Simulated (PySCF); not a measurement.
# SOS-MP2/def2-SVPD run of GaNH4 (SMILES [NH2][GaH2])

What is the vertical electron affinity of GaNH4 at SOS-MP2/def2-SVPD? Input form: a Python script.

The results are computed with PySCF 2.14.0.

3 further runs of the same task are left out: 1 that didn't finish, 2 set aside as unsound or not needed.

### Step 1. The structure to begin with

GaNH4: 6 atoms, total charge 0, spin state singlet. As SMILES, `[NH2][GaH2]`. The shape comes from GFN2-xTB, which is rough for such elements, and wasn't checked as a minimum.

Bond lengths: N1–Ga2 1.802 Å, N1–H3 1.013 Å, N1–H4 1.014 Å, Ga2–H5 1.547 Å, Ga2–H6 1.547 Å. Angles: N1–Ga2–H5 119.1°, N1–Ga2–H6 119.1°, Ga2–N1–H3 125.9°, Ga2–N1–H4 125.7°, H5–Ga2–H6 121.8°, H3–N1–H4 108.5°.

### Step 2. The energy at SOS-MP2/def2-SVPD

start.xyz

```xyz
6
GaH4N
N     -0.010890    -0.953070     0.044760
Ga     0.008780     0.846340    -0.041070
H      0.261590    -1.585910    -0.698360
H     -0.294460    -1.503880     0.847580
H      0.468650     1.533200    -1.349240
H     -0.433670     1.663320     1.196330
```

input.py

```python
# [NH2][GaH2]
from pyscf import gto, scf, mp

mol = gto.M(
    atom='start.xyz',
    basis='def2-svpd',
    verbose=3,
    charge=0,
    max_memory=1860,
)

hf = scf.RHF(mol)
hf.kernel()

pt = mp.MP2(hf, frozen=10).run()
etot = hf.e_tot + 1.3 * pt.e_corr_os
print(f'total energy: {etot:.8f} hartree')
```

Run with:

```bash
OMP_NUM_THREADS=1 python input.py
```

Log:

```text
converged SCF energy = -1979.74668488779
E(RMP2) = -1980.16233194984  E_corr = -0.41564706205165
E(SCS-RMP2) = -1980.14728603082  E_corr = -0.400601143032525
total energy: -1980.13976307 hartree
```

Wall time 2.1 s (1 thread of Arm Neoverse V1, shared host); peak memory 0.2 GiB.

### Step 3. The doublet anion at the same level

input.xyz

```xyz
6
GaH4N
N     -0.010890    -0.953070     0.044760
Ga     0.008780     0.846340    -0.041070
H      0.261590    -1.585910    -0.698360
H     -0.294460    -1.503880     0.847580
H      0.468650     1.533200    -1.349240
H     -0.433670     1.663320     1.196330
```

run.py

```python
from pyscf import gto, scf, mp

mol = gto.M(
    atom='input.xyz',
    basis='def2-svpd',
    charge=-1,
    verbose=3,
    spin=1,
    max_memory=1860,
)

mf = scf.UHF(mol)
mf.kernel()
if not mf.converged:
    mf = mf.newton().run(mf.mo_coeff, mf.mo_occ)

pt = mp.MP2(mf, frozen=10).run()
energy = mf.e_tot + 1.3 * pt.e_corr_os
print('E = %.10f Eh' % energy)
```

Run with:

```bash
OMP_NUM_THREADS=1 python run.py
```

Log:

```text
converged SCF energy = -1979.68879300368  <S^2> = 0.76536156  2S+1 = 2.015303
E(UMP2) = -1980.1181198843  E_corr = -0.429326880614947
E(SCS-UMP2) = -1980.09971701412  E_corr = -0.410924010436262
E = -1980.0905155790 Eh
```

Run time: 3.3 s. Hardware: 1 thread of Arm Neoverse V1, shared host; peak memory 0.22 GiB.

### Step 4. What came out

Level: SOS-MP2/def2-SVPD, 10 core orbitals frozen.

```
                                                                 quantity           value
                                              singlet GaNH4: total energy  -1980.13976 Eh
                      singlet GaNH4: dipole moment (Hartree–Fock density)          0.88 D
                       singlet GaNH4: HOMO energy (Hartree–Fock orbitals)       -10.83 eV
                       singlet GaNH4: LUMO energy (Hartree–Fock orbitals)         1.64 eV
                     singlet GaNH4: HOMO–LUMO gap (Hartree–Fock orbitals)        12.47 eV
              singlet GaNH4: correlation energy (10 core orbitals frozen)      -393.1 mEh
                                              doublet anion: total energy  -1980.09052 Eh
doublet anion: HOMO energy (Hartree–Fock orbitals) (highest over α and β)         1.16 eV
 doublet anion: LUMO energy (Hartree–Fock orbitals) (lowest over α and β)         5.29 eV
              doublet anion: correlation energy (10 core orbitals frozen)      -401.7 mEh
                         doublet anion: ⟨S²⟩ of the reference determinant           0.765
                        vertical electron affinity (to the doublet anion)       -1.340 eV
```

The anion lies 1.34 eV (129 kJ/mol) above the neutral: the electron isn't bound at this level, and such a value depends on the basis. The HOMO (doublet anion) lies at positive energy, 1.16 eV: the electron is unbound at this level or held by a compact basis; values depend on the basis.
